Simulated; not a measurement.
# BI: candidate structures, part 3 of 4

Aim: relax 2 candidate structures of BI by the same steps and rank them by energy.

DFT PBE, scalar-relativistic, plane waves, PAW.

## Step 9: Coarse relaxation (candidate B)

File input.yaml:

```yaml
crystal:
  lattice:
    - [3.3895052656, -2.9402867137, 0.0]
    - [3.3895052656, 2.9402867137, 0.0]
    - [0.0, 0.0, 6.2529825896]
  atoms:
    - { symbol: B, position: [0.919, 0.081, 0.83] }
    - { symbol: B, position: [0.081, 0.919, 0.33] }
    - { symbol: I, position: [0.75, 0.25, 0.0] }
    - { symbol: I, position: [0.25, 0.75, 0.5] }
basis:
  ecutwfc: 420
kpoints:
  mp_grid: { grid: [4, 4, 4] }
hamiltonian:
  xc: pbe
scf:
  occupations: { method: gaussian, width: 0.1 }
  lower_state_search: "off"
output:
  forces: true
  stress: true
  eigenvalues: true
relax:
  adjacent_minimum: "off"
  f_tol: 0.04
  max_steps: 70
  cell: { stress_tol: 0.4 }
```

On the command line:

```
$ dft run input.yaml --threads 1 --pin off --max-ram 2560MiB --backend cpu --events-out ev --progress --plain --runs-dir out
```

Standard output:

```text
Warning: RAYON_NUM_THREADS=1 ignored (pool sized by the plan → 1); use --threads N
Engine: dft, x86_64-unknown-linux-gnu
Pseudopotentials: kind: paw
Pseudopotential: B, paw, valence charge 3, recommended cutoff 420 eV (normal), B.paw
Pseudopotential: I, paw, valence charge 17, recommended cutoff 420 eV (normal), I.paw
Functional definition: PBE
  parameter kappa = 0.804
  parameter beta = 0.06672455060314922
  exchange = pbe_x(kappa = kappa, mu = beta*pi^2/3)
  correlation = pbe_c(beta = beta)
Crystal: 4 atoms, lattice volume = 124.636 Å³
Basis set: ecut = 420 eV, 2463 PW (Γ), exchange–correlation on 60×60×90 points (8 copies of the dense FFT grid, shifted against one another)
Bands: 24, of which v1, the nominal top of the filled ones, is band 20 counted from 1 (19 counted from 0)
Symmetry: 4 space group operations
Space group: Cmc21 (ITA 36), of the structure as read, at distance tolerance 5.0e-5 Å
k-points: 21 of 64 (time reversal used)
Non-local potential: B, projectors of the file, l = 0: 2, l = 1: 2, l = 2: 1
Non-local potential: I, projectors of the file, l = 0: 2, l = 1: 2, l = 2: 2, l = 3: 2
PAW form: soft (Blöchl's): semilocal exchange-correlation on the pseudo side does not see the compensation charge
PAW one-centre angular grid: B, 110 points (default); XC on 64 Gauss nodes
PAW one-centre angular grid: I, 590 points (default); XC on 64 Gauss nodes
Initial density: superposition of atomic densities (neutral atoms: chi_scale 0, normalization atom), corrected by the library's trained network
Initial wavefunctions: pseudopotential atomic-orbital guess
Functional: x = pbe(κ = 0.804, μ = 0.2195149727645171), c = pbe(β = 0.06672455060314922)
SCF iter   1: F=—  HF=-15313.403408 eV  |F-HF|=—  |Δ(HF+E_count)|=         —  Δρ=1.74e-2  dr2=6.37e-1  ethr=1.77e-3  ⟨swp⟩=6.9  Hψ=2594  notcnv=0
preconditioner: auto → Resta (q_TF=auto, 2.257 Å⁻¹)  ε∞=5.0  [insulator: Δε(μ)=0.911 eV  Ē_g=6.629 eV  σ=0.100 eV  W_gap=1.00  n_scr=24 (ndim 8)  ℏωp=13.3 eV  f_vac=0.102  D(μ)=0.00/eV (n_scr^D=0)  ε∞_Penn≈5.0]
SCF iter   2: F=—  HF=-15313.269793 eV  |F-HF|=—  |Δ(HF+E_count)|=   1.34e-1  Δρ=7.30e-3  dr2=8.62e-2  ethr=1.59e-3  ⟨swp⟩=3.0  Hψ=861  notcnv=0
SCF iter   3: F=—  HF=-15313.260274 eV  |F-HF|=—  |Δ(HF+E_count)|=   9.52e-3  Δρ=2.21e-3  dr2=7.30e-3  ethr=2.16e-4  ⟨swp⟩=2.0  Hψ=716  notcnv=0
SCF iter   4: F=—  HF=-15313.262147 eV  |F-HF|=—  |Δ(HF+E_count)|=   1.87e-3  Δρ=5.36e-4  dr2=3.66e-4  ethr=1.82e-5  ⟨swp⟩=2.0  Hψ=674  notcnv=0
SCF iter   5: F=—  HF=-15313.262538 eV  |F-HF|=—  |Δ(HF+E_count)|=   3.91e-4  Δρ=1.39e-4  dr2=2.69e-5  ethr=9.16e-7  ⟨swp⟩=2.0  Hψ=715  notcnv=0
SCF iter   6: F=—  HF=-15313.262580 eV  |F-HF|=—  |Δ(HF+E_count)|=   4.14e-5  Δρ=2.92e-5  dr2=1.04e-6  ethr=6.73e-8  ⟨swp⟩=2.3  Hψ=961  notcnv=0
SCF iter   7: F=—  HF=-15313.262582 eV  |F-HF|=—  |Δ(HF+E_count)|=   1.92e-6  Δρ=1.03e-5  dr2=1.33e-7  ethr=2.50e-10  ⟨swp⟩=9.3  Hψ=2660  notcnv=0
SCF iter   8: F=-15313.262582 eV  HF=-15313.262582 eV  |F-HF|=1.16e-8  |Δ(HF+E_count)|=   1.99e-7  Δρ=3.36e-6  dr2=1.59e-8  ethr=2.50e-10  ⟨swp⟩=5.1  Hψ=2016  notcnv=0
SCF 1 converged in 8 iterations: F = -15313.262582 eV  dr2 = 1.59e-8
relax step   1: F+E_penalty+E_count = -15313.26258176 eV  Δ(F+E_penalty+E_count) = +0.000e0 eV  max|allowed force component| = 3.035e1 eV/Å  Δτ_max = 0.0000 Å  P = +53.907 GPa  Ω = 124.636 Å³  (8 SCF iters, dr2 threshold 1.00e-7 eV, accepted)
Crystal: 4 atoms, lattice volume = 131.102 Å³
Basis set: ecut = 420 eV, 2583 PW (Γ), exchange–correlation on 60×60×90 points (8 copies of the dense FFT grid, shifted against one another)
Initial density: handed on by an earlier stage of this run
Initial wavefunctions: those handed on with the density
SCF iter   1: F=—  HF=-15328.326136 eV  |F-HF|=—  |Δ(HF+E_count)|=         —  Δρ=4.41e-2  dr2=4.38e0  ethr=3.10e-3  ⟨swp⟩=7.4  Hψ=2702  notcnv=0
preconditioner: auto → LDOS  [insulator: Δε(μ)=0.186 eV  Ē_g=6.048 eV  σ=0.100 eV  W_gap=0.65  n_scr=24 (ndim 8)  ℏωp=13.0 eV  f_vac=0.095  D(μ)=1.30/eV (n_scr^D=2)  ε∞_Penn≈5.6  β→1.0]
SCF iter   2: F=—  HF=-15328.268155 eV  |F-HF|=—  |Δ(HF+E_count)|=   5.80e-2  Δρ=4.29e-2  dr2=4.57e0  ethr=3.10e-3  ⟨swp⟩=4.9  Hψ=1548  notcnv=0
preconditioner: auto → Resta (q_TF=auto, 2.239 Å⁻¹)  ε∞=6.1  [insulator: Δε(μ)=0.391 eV  Ē_g=5.767 eV  σ=0.100 eV  W_gap=0.99  n_scr=24 (ndim 8)  ℏωp=13.0 eV  f_vac=0.083  D(μ)=0.01/eV (n_scr^D=0)  ε∞_Penn≈6.1  β→0.5]
SCF iter   3: F=—  HF=-15327.051184 eV  |F-HF|=—  |Δ(HF+E_count)|=    1.22e0  Δρ=6.60e-3  dr2=5.86e-2  ethr=3.10e-3  ⟨swp⟩=3.1  Hψ=1212  notcnv=0
SCF iter   4: F=—  HF=-15327.040383 eV  |F-HF|=—  |Δ(HF+E_count)|=   1.08e-2  Δρ=1.66e-3  dr2=5.18e-3  ethr=1.46e-4  ⟨swp⟩=3.0  Hψ=1275  notcnv=0
SCF iter   5: F=—  HF=-15327.040226 eV  |F-HF|=—  |Δ(HF+E_count)|=   1.58e-4  Δρ=4.85e-4  dr2=4.36e-4  ethr=1.30e-5  ⟨swp⟩=2.0  Hψ=715  notcnv=0
SCF iter   6: F=—  HF=-15327.040346 eV  |F-HF|=—  |Δ(HF+E_count)|=   1.21e-4  Δρ=1.53e-4  dr2=4.53e-5  ethr=1.09e-6  ⟨swp⟩=2.0  Hψ=715  notcnv=0
SCF iter   7: F=—  HF=-15327.040372 eV  |F-HF|=—  |Δ(HF+E_count)|=   2.60e-5  Δρ=5.57e-5  dr2=4.08e-6  ethr=1.13e-7  ⟨swp⟩=2.1  Hψ=756  notcnv=0
SCF iter   8: F=-15327.040377 eV  HF=-15327.040377 eV  |F-HF|=2.87e-7  |Δ(HF+E_count)|=   4.58e-6  Δρ=1.05e-5  dr2=1.96e-7  ethr=1.00e-9  ⟨swp⟩=6.8  Hψ=2843  notcnv=0
SCF 2 converged in 8 iterations: F = -15327.040377 eV  dr2 = 1.96e-7
relax step   2: F+E_penalty+E_count = -15327.04037709 eV  Δ(F+E_penalty+E_count) = -1.378e1 eV  max|allowed force component| = 6.216e0 eV/Å  Δτ_max = 0.1375 Å  P = +15.028 GPa  Ω = 131.102 Å³  energy of the carried Pulay correction = -2.297e-3 eV  (8 SCF iters, dr2 threshold 4.00e-7 eV, accepted)
Crystal: 4 atoms, lattice volume = 137.884 Å³
Basis set: ecut = 420 eV, 2681 PW (Γ), exchange–correlation on 60×60×90 points (8 copies of the dense FFT grid, shifted against one another)
SCF iter   1: F=—  HF=-15329.559037 eV  |F-HF|=—  |Δ(HF+E_count)|=         —  Δρ=2.92e-2  dr2=1.91e0  ethr=3.10e-3  ⟨swp⟩=8.4  Hψ=2798  notcnv=0
preconditioner: auto → LDOS  [metal: Δε(μ)=0.092 eV  Ē_g=5.689 eV  σ=0.100 eV  W_gap=0.43  n_scr=24 (ndim 8)  ℏωp=12.6 eV  f_vac=0.095  D(μ)=1.67/eV (n_scr^D=6)  β→1.0]
SCF iter   2: F=—  HF=-15329.402545 eV  |F-HF|=—  |Δ(HF+E_count)|=   1.56e-1  Δρ=2.53e-2  dr2=1.16e0  ethr=3.10e-3  ⟨swp⟩=4.3  Hψ=1324  notcnv=0
SCF iter   3: F=—  HF=-15329.092368 eV  |F-HF|=—  |Δ(HF+E_count)|=   3.10e-1  Δρ=3.00e-3  dr2=1.00e-2  ethr=2.91e-3  ⟨swp⟩=3.0  Hψ=823  notcnv=0
SCF iter   4: F=—  HF=-15329.091481 eV  |F-HF|=—  |Δ(HF+E_count)|=   8.87e-4  Δρ=1.03e-3  dr2=1.11e-3  ethr=2.50e-5  ⟨swp⟩=2.0  Hψ=1048  notcnv=0
SCF iter   5: F=—  HF=-15329.091471 eV  |F-HF|=—  |Δ(HF+E_count)|=   9.88e-6  Δρ=2.25e-4  dr2=4.80e-5  ethr=2.78e-6  ⟨swp⟩=2.0  Hψ=924  notcnv=0
SCF iter   6: F=—  HF=-15329.091533 eV  |F-HF|=—  |Δ(HF+E_count)|=   6.24e-5  Δρ=5.60e-5  dr2=4.25e-6  ethr=1.20e-7  ⟨swp⟩=3.0  Hψ=1037  notcnv=0
SCF iter   7: F=—  HF=-15329.091538 eV  |F-HF|=—  |Δ(HF+E_count)|=   4.21e-6  Δρ=2.29e-5  dr2=7.44e-7  ethr=1.00e-9  ⟨swp⟩=9.2  Hψ=2761  notcnv=0
SCF iter   8: F=-15329.091538 eV  HF=-15329.091538 eV  |F-HF|=8.12e-9  |Δ(HF+E_count)|=   1.53e-7  Δρ=6.54e-6  dr2=6.95e-8  ethr=1.00e-9  ⟨swp⟩=6.0  Hψ=2182  notcnv=0
SCF 3 converged in 8 iterations: F = -15329.091538 eV  dr2 = 6.95e-8
relax step   3: F+E_penalty+E_count = -15329.09153768 eV  Δ(F+E_penalty+E_count) = -2.051e0 eV  max|allowed force component| = 2.242e0 eV/Å  Δτ_max = 0.1914 Å  P = +6.315 GPa  Ω = 137.884 Å³  energy of the carried Pulay correction = -4.585e-3 eV  (8 SCF iters, dr2 threshold 4.00e-7 eV, accepted)
[... from here on, the SCF cycles and remarks between the steps are left out ...]
relax step   4: F+E_penalty+E_count = -15329.97064558 eV  Δ(F+E_penalty+E_count) = -8.791e-1 eV  max|allowed force component| = 8.216e-1 eV/Å  Δτ_max = 0.1952 Å  P = +1.566 GPa  Ω = 143.190 Å³  energy of the carried Pulay correction = -6.294e-3 eV  (7 SCF iters, dr2 threshold 4.00e-7 eV, accepted)
relax step   5: F+E_penalty+E_count = -15330.31807223 eV  Δ(F+E_penalty+E_count) = -3.474e-1 eV  max|allowed force component| = 6.340e-1 eV/Å  Δτ_max = 0.2000 Å  P = -0.637 GPa  Ω = 145.067 Å³  energy of the carried Pulay correction = -6.883e-3 eV  (7 SCF iters, dr2 threshold 4.00e-7 eV, accepted)
relax step   6: F+E_penalty+E_count = -15330.49812443 eV  Δ(F+E_penalty+E_count) = -1.801e-1 eV  max|allowed force component| = 3.103e-1 eV/Å  Δτ_max = 0.2000 Å  P = -2.110 GPa  Ω = 142.711 Å³  energy of the carried Pulay correction = -6.143e-3 eV  (7 SCF iters, dr2 threshold 4.00e-7 eV, accepted)
relax step   7: F+E_penalty+E_count = -15330.68886320 eV  Δ(F+E_penalty+E_count) = -1.907e-1 eV  max|allowed force component| = 2.538e-1 eV/Å  Δτ_max = 0.1260 Å  P = -2.329 GPa  Ω = 133.607 Å³  energy of the carried Pulay correction = -3.156e-3 eV  (6 SCF iters, dr2 threshold 4.00e-7 eV, accepted)
relax step   8: F+E_penalty+E_count = -15330.86504253 eV  Δ(F+E_penalty+E_count) = -1.762e-1 eV  max|allowed force component| = 1.674e-1 eV/Å  Δτ_max = 0.0782 Å  P = -1.999 GPa  Ω = 124.616 Å³  energy of the carried Pulay correction = +7.158e-6 eV  (6 SCF iters, dr2 threshold 4.00e-7 eV, accepted)
relax step   9: F+E_penalty+E_count = -15331.01848482 eV  Δ(F+E_penalty+E_count) = -1.534e-1 eV  max|allowed force component| = 1.659e-1 eV/Å  Δτ_max = 0.0862 Å  P = -1.588 GPa  Ω = 115.538 Å³  energy of the carried Pulay correction = +3.441e-3 eV  (6 SCF iters, dr2 threshold 4.00e-7 eV, accepted)
relax step  10: F+E_penalty+E_count = -15331.17178528 eV  Δ(F+E_penalty+E_count) = -1.533e-1 eV  max|allowed force component| = 1.294e-1 eV/Å  Δτ_max = 0.1170 Å  P = -1.802 GPa  Ω = 105.942 Å³  energy of the carried Pulay correction = +7.366e-3 eV  (6 SCF iters, dr2 threshold 4.00e-7 eV, accepted)
relax step  11: F+E_penalty+E_count = -15331.27381073 eV  Δ(F+E_penalty+E_count) = -1.020e-1 eV  max|allowed force component| = 1.679e-1 eV/Å  Δτ_max = 0.0830 Å  P = -1.085 GPa  Ω = 95.290 Å³  energy of the carried Pulay correction = +1.213e-2 eV  (6 SCF iters, dr2 threshold 4.00e-7 eV, accepted)
relax step  12: F+E_penalty+E_count = -15331.37633998 eV  Δ(F+E_penalty+E_count) = -1.025e-1 eV  max|allowed force component| = 5.094e-2 eV/Å  Δτ_max = 0.1636 Å  P = +0.505 GPa  Ω = 84.127 Å³  energy of the carried Pulay correction = +1.764e-2 eV  (6 SCF iters, dr2 threshold 4.00e-7 eV, accepted)
relax step  13: F+E_penalty+E_count = -15331.40388686 eV  Δ(F+E_penalty+E_count) = -2.755e-2 eV  max|allowed force component| = 1.020e-1 eV/Å  Δτ_max = 0.0676 Å  P = +0.463 GPa  Ω = 84.728 Å³  energy of the carried Pulay correction = +1.733e-2 eV  (5 SCF iters, dr2 threshold 4.00e-7 eV, accepted)
relax step  14: F+E_penalty+E_count = -15331.36986508 eV  Δ(F+E_penalty+E_count) = +3.402e-2 eV  max|allowed force component| = 4.643e-1 eV/Å  Δτ_max = 0.1962 Å  P = +2.163 GPa  Ω = 84.274 Å³  energy of the carried Pulay correction = +1.756e-2 eV  (6 SCF iters, dr2 threshold 4.00e-7 eV, rejected (line search))
relax step  15: F+E_penalty+E_count = -15331.43322155 eV  Δ(F+E_penalty+E_count) = -2.933e-2 eV  max|allowed force component| = 1.031e-1 eV/Å  Δτ_max = 0.0981 Å  P = +0.056 GPa  Ω = 86.401 Å³  energy of the carried Pulay correction = +1.647e-2 eV  (8 SCF iters, accepted)
relax step  16: F+E_penalty+E_count = -15331.44222981 eV  Δ(F+E_penalty+E_count) = -9.008e-3 eV  max|allowed force component| = 1.289e-1 eV/Å  Δτ_max = 0.0977 Å  P = +0.578 GPa  Ω = 86.679 Å³  energy of the carried Pulay correction = +1.633e-2 eV  (6 SCF iters, dr2 threshold 4.00e-7 eV, accepted)
relax step  17: F+E_penalty+E_count = -15331.44934806 eV  Δ(F+E_penalty+E_count) = -7.118e-3 eV  max|allowed force component| = 9.337e-3 eV/Å  Δτ_max = 0.0234 Å  P = +0.018 GPa  Ω = 87.565 Å³  energy of the carried Pulay correction = +1.588e-2 eV  (5 SCF iters, dr2 threshold 4.00e-7 eV, accepted)
Basis set: ecut = 420 eV, 1715 PW (Γ), exchange–correlation on 54×54×80 points (8 copies of the dense FFT grid, shifted against one another)
Initial wavefunctions: pseudopotential atomic-orbital guess (no wavefunctions were taken with the density)
iter 1 solved again at ethr=3.89e-7 eV; its pass at ethr=3.10e-3 eV (dr2=1.56e-4 eV) is discarded
SCF iter   1: F=—  HF=-15331.445700 eV  |F-HF|=—  |Δ(HF+E_count)|=         —  Δρ=1.94e-4  dr2=4.30e-6  ethr=3.89e-7  ⟨swp⟩=3.0  Hψ=3744  notcnv=0
preconditioner: auto → Resta (q_TF=auto, 2.394 Å⁻¹)  ε∞=5.5  [insulator: Δε(μ)=0.599 eV  Ē_g=8.374 eV  σ=0.100 eV  W_gap=1.00  n_scr=20 (ndim 8)  ℏωp=17.7 eV  f_vac=0.000  D(μ)=0.00/eV (n_scr^D=0)  ε∞_Penn≈5.5]
SCF iter   2: F=—  HF=-15331.445718 eV  |F-HF|=—  |Δ(HF+E_count)|=   1.75e-5  Δρ=1.00e-4  dr2=1.09e-6  ethr=1.08e-8  ⟨swp⟩=2.0  Hψ=924  notcnv=0
SCF iter   3: F=—  HF=-15331.445725 eV  |F-HF|=—  |Δ(HF+E_count)|=   7.02e-6  Δρ=1.80e-5  dr2=5.67e-8  ethr=2.72e-9  ⟨swp⟩=3.0  Hψ=924  notcnv=0
SCF iter   4: F=—  HF=-15331.445725 eV  |F-HF|=—  |Δ(HF+E_count)|=   2.36e-7  Δρ=2.48e-6  dr2=4.55e-9  ethr=1.42e-10  ⟨swp⟩=2.0  Hψ=714  notcnv=0
SCF iter   5: F=-15331.445725 eV  HF=-15331.445725 eV  |F-HF|=4.07e-10  |Δ(HF+E_count)|=   5.35e-9  Δρ=5.70e-7  dr2=2.93e-10  ethr=6.40e-12  ⟨swp⟩=5.4  Hψ=1883  notcnv=0
SCF 18 converged in 5 iterations: F = -15331.445725 eV  dr2 = 2.93e-10
relax step  18: F+E_penalty+E_count = -15331.44572522 eV  Δ(F+E_penalty+E_count) = +3.623e-3 eV  max|allowed force component| = 9.766e-3 eV/Å  Δτ_max = 0.0000 Å  P = -0.052 GPa  Ω = 87.565 Å³  stress off target by 9.59e-2 GPa  SCF on the basis re-selected at this cell (its energy is not comparable with the rows above)  (5 SCF iters)
basis re-selected at this cell: Δ(F+E_penalty+E_count) = +3.623e-3 eV, ΔP = -0.070 GPa vs the last step (what re-selecting the basis moved, of the pressure what is left beyond the Pulay correction that the steps carried, after the strain that the cell walked since its last selection, with what the two solves' SCF thresholds leave and, on support functions, any second-order correction that the steps lacked; it is no measure of the basis error at this ecutwfc). The dense FFT grid was sized anew with the basis: this SCF ran on 27×27×40 points, the steps before it on 30×30×45, so part of this shift can come from that change (see relax.cell in the input reference). This SCF's stress stands 9.59e-2 GPa from its target on what of the cell is left free (relax.cell.stress_tol is 4.00e-1 GPa) and its largest allowed force component is 9.77e-3 eV/Å (relax.f_tol is 4.00e-2 eV/Å): within both
SCF converged after 5 iterations
Free energy (F): -15331.445725 eV
Harris-Foulkes:  -15331.445725 eV  (|F-HF|=4.07e-10)
Internal energy: -15331.445724 eV  (E = F + TS)
E sigma→0 (E₀):  -15331.445725 eV
Entropy (-TS):   -0.000001 eV (-0.000 meV/atom)
Fermi energy:    9.155173 eV
--- Per-component energies (eV) ---
  E_band       = -700.063167
  E_kinetic    = 450.535188
  E_local      = -3659.884147  (includes V_loc(G=0)·N_el)
  E_nonlocal   = -152.075953
  E_hartree    = 1909.766170
  E_xc         = -314.120917
  E_vxc        = -325.297519  (∫ρ·V_xc dr)
  E_paw        = -9786.294281  (= ΣΔE_a)
  E_vpaw       = -832.873002  (= ΣTr[D̂ρ^β])
  E_aug_tail   = -0.000019  (compensation charges beyond the density's cutoff)
  E_ewald      = -3779.371765
  E_smearing   = -0.000001  (= −TS)
  E_closure    = -0.000000  (closes the sum)
  Σ components = -15331.445725   (vs F -15331.445725, Δ=0.00e0)
--- Forces (eV/Å), atoms counted from 1 ---
  atom   1  B      0.00000000    -0.00976619    -0.00181776
  atom   2  B     -0.00000000     0.00976619    -0.00181776
  atom   3  I      0.00000000     0.00593422     0.00181799
  atom   4  I     -0.00000000    -0.00593422     0.00181799
  max |Σ_I F_I| component: 4.54e-7 eV/Å
--- Stress (GPa, compression-positive) ---
       -0.095933       0.000000      -0.000000
        0.000000      -0.070455      -0.000000
       -0.000000      -0.000000       0.010834
  P = ⅓ Tr σ = -0.0519 GPa (-0.519 kbar)
--- Band table (eV; the first three rows and the last of 21) ---
  k-point 0: bands = ["-37.6603", "-37.6576", "-37.6539", "-37.6533", "-37.6394", "-37.6379", "-37.6293", "-37.6279", "-37.6180", "-37.6173", "-6.5242", "-4.8620", "1.4980", "3.6943", "4.0324", "4.5551", "5.5654", "6.3069", "6.5639", "6.5747", "9.7314", "11.6523", "11.9362", "12.0795"]
  k-point 1: bands = ["-37.6599", "-37.6580", "-37.6538", "-37.6534", "-37.6392", "-37.6381", "-37.6291", "-37.6281", "-37.6179", "-37.6174", "-6.3338", "-5.1803", "1.7876", "3.5091", "4.6470", "4.6528", "4.7796", "6.0889", "6.1718", "8.0731", "9.9836", "10.5577", "11.4910", "11.9664"]
  k-point 2: bands = ["-37.6589", "-37.6589", "-37.6536", "-37.6536", "-37.6386", "-37.6386", "-37.6286", "-37.6286", "-37.6176", "-37.6176", "-5.8165", "-5.8165", "2.5631", "2.5631", "4.8268", "4.8268", "5.3952", "5.3952", "7.1880", "7.1880", "10.6498", "10.6498", "11.3368", "11.3368"]
  k-point 20: bands = ["-37.6592", "-37.6592", "-37.6531", "-37.6531", "-37.6380", "-37.6380", "-37.6272", "-37.6272", "-37.6180", "-37.6180", "-4.9482", "-4.9482", "1.3381", "1.3381", "3.2152", "3.2152", "3.7089", "3.7089", "7.9987", "7.9987", "10.1109", "10.1109", "13.2775", "13.2775"]
--- Relaxed structure (17 steps of the walk, 16 accepted, 1 SCFs on fresh bases) ---
  F+E_penalty+E_count = -15331.44572522 eV   max|allowed force component| = 9.766e-3 eV/Å   (the final SCF, on the basis selected at the relaxed cell)
  cell:  # Å, volume = 87.5651 Å³
    - [2.8047291718694023, -2.8258256181470958, -1.8324193436888853e-32]
    - [2.8047291718694023, 2.8258256181470958, -2.5749659722833426e-32]
    - [-4.0653873481377485e-32, -7.89571152862928e-33, 5.524143665660028]
  atoms:
    - { symbol: B, position: [0.6943114008547022, 0.3056885991452977, 0.6888160995904041] }
    - { symbol: B, position: [0.3056885991452977, 0.6943114008547022, 0.18881609959040413] }
    - { symbol: I, position: [0.7323729157041068, 0.2676270842958932, 0.14118390040959594] }
    - { symbol: I, position: [0.2676270842958932, 0.7323729157041068, 0.6411839004095958] }
```

It took 84 s on 1 thread of Intel Xeon at 2.60GHz (Ice Lake), shared host; peak memory 0.44 GiB.

Step by step:

```csv
step,energy from step 1 (eV/cell),largest force component (eV/Å),pressure (GPa),volume (Å³)
1,0.0000,30.3528,53.91,124.64
2,-13.7778,6.2161,15.03,131.10
3,-15.8290,2.2415,6.32,137.88
4,-16.7081,0.8216,1.57,143.19
5,-17.0555,0.6340,-0.64,145.07
6,-17.2355,0.3103,-2.11,142.71
7,-17.4263,0.2538,-2.33,133.61
8,-17.6025,0.1674,-2.00,124.62
9,-17.7559,0.1659,-1.59,115.54
10,-17.9092,0.1294,-1.80,105.94
11,-18.0112,0.1679,-1.09,95.29
12,-18.1138,0.0509,0.50,84.13
13,-18.1413,0.1020,0.46,84.73
14,-18.1073,0.4643,2.16,84.27
15,-18.1706,0.1031,0.06,86.40
16,-18.1796,0.1289,0.58,86.68
17,-18.1868,0.0093,0.02,87.57
18,-18.1831,0.0098,-0.05,87.57
```

Step 1 is the start. Step 18 repeats the geometry before it on a plane-wave basis chosen anew for that cell, so its energy need not be comparable with the rows above. Step 14 was tried and not accepted.

Lengths and angles in the start's conventional setting:

|  | before | after | change |
| --- | --- | --- | --- |
| a (Å) | 6.779 | 5.609 | -17.3 % |
| b (Å) | 5.881 | 5.652 | -3.9 % |
| c (Å) | 6.253 | 5.524 | -11.7 % |
| volume (Å³/atom) | 31.16 | 21.89 | -29.7 % |
| shortest distance (Å) | 1.455 | 2.426 | +66.7 % |
| space group (0.01 Å) | Cmc2_1 | Cmc2_1 | same |

Forces and stress were held to the start's 4 operations: a distortion of lower symmetry was not tested.

(Part 3 of 4 ends here.)
